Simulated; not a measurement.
# CdTe: a trial structure relaxed

The task: take a trial cell of CdTe to zero force and stress.

Computed with an electronic-structure code (DFT PBE, scalar-relativistic, plane waves, PAW, unless a step's input says otherwise).

1 further run of the same task is left out (it didn't finish).

### 1 The system as given

It takes space group P4mm (No. 99, tetragonal). Conventional cell: a = 3.647 Å, b = 3.647 Å, c = 17.000 Å, α = 90.00°, β = 90.00°, γ = 90.00°. Cd (site symmetry 4mm) has 4 Cd at 3.65 Å and 4 Te at 3.83 Å as nearest neighbours. Te (site symmetry 4mm) is surrounded by 4 Te at 3.65 Å and 4 Cd at 3.83 Å.

Structure file:

```xyz
2
Lattice="3.6471 0.0000 0.0000 0.0000 3.6471 0.0000 0.0000 0.0000 17.0000" Properties=species:S:1:pos:R:3 pbc="T T F"
Cd    0.0000    0.0000    7.0868
Te    1.8236    1.8236    9.9132
```

Recipe of the guess: random sheet by layer group and Wyckoff sites. The dimensions are guesses.

Only a and b are periodic; c spans vacuum, so the box's volume, pressure and space group aren't properties of the sheet.

### 2 Probe: one point on a coarse mesh

input.yaml reads:

```yaml
crystal:
  lattice:
    - [3.647136, 0.0, 0.0]
    - [0.0, 3.647136, 0.0]
    - [0.0, 0.0, 17.0]
  atoms:
    - { symbol: Cd, position: [0.0, 0.0, 0.41686942] }
    - { symbol: Te, position: [0.5, 0.5, 0.58313058] }
  periodic: [true, true, false]
basis:
  ecutwfc: 420
kpoints:
  mp_grid: { grid: [6, 6, 1] }
hamiltonian:
  xc: pbe
scf:
  occupations: { method: gaussian, width: 0.1 }
  lower_state_search: "off"
output:
  forces: true
  stress: true
  eigenvalues: true
```

Started as:

```sh
$ dft run input.yaml --threads 1 --pin off --max-ram 2048MiB --backend cpu --events-out ev --progress --plain --runs-dir out
```

The log of the run (excerpt; [...] marks lines left out):

```text
[...]
SCF converged after 9 iterations
Free energy (F): -15233.127924 eV
[...]
E sigma→0 (E₀):  -15233.122709 eV
Entropy (-TS):   -0.010431 eV (-5.215 meV/atom)
Fermi energy:    -5.209261 eV
[...]
--- Forces (eV/Å), atoms counted from 1 ---
  atom   1  Cd     0.00000000     0.00000000     0.23826789
  atom   2  Te    -0.00000000     0.00000000    -0.23822233
[...]
--- 2D stress c σ (N/m, compression-positive) ---
       -4.658727       0.000000       0.000000
        0.000000      -4.658727       0.000000
        0.000000       0.000000       0.000000
  P = ½ c Tr σ = -4.6587 N/m
--- Band table (eV; the first three rows and the last of 10) ---
  k-point 0: bands = ["-107.0872", "-68.1479", "-68.1465", "-68.1465", "-41.7102", "-41.7021", "-41.5498", "-41.5498", "-41.5021", "-15.8993", "-13.1558", "-13.0269", "-12.8773", "-12.8773", "-12.8269", "-8.8445", "-6.1618", "-3.9903", "-3.9903", "-2.3342 (-2.3342°)", "-0.5243", "0.1394"]
[...]
  ° read free of the cell's end (the report's vacuum.weakly_bound_levels)
```

It took 16 s on 1 thread of Arm Neoverse N1, shared host; peak memory 0.46 GiB.

The probe gives largest force 0.24 eV/Å, gap on this mesh none (metal). A cheap, loose relaxation comes first.

[end of part 1 of 3]
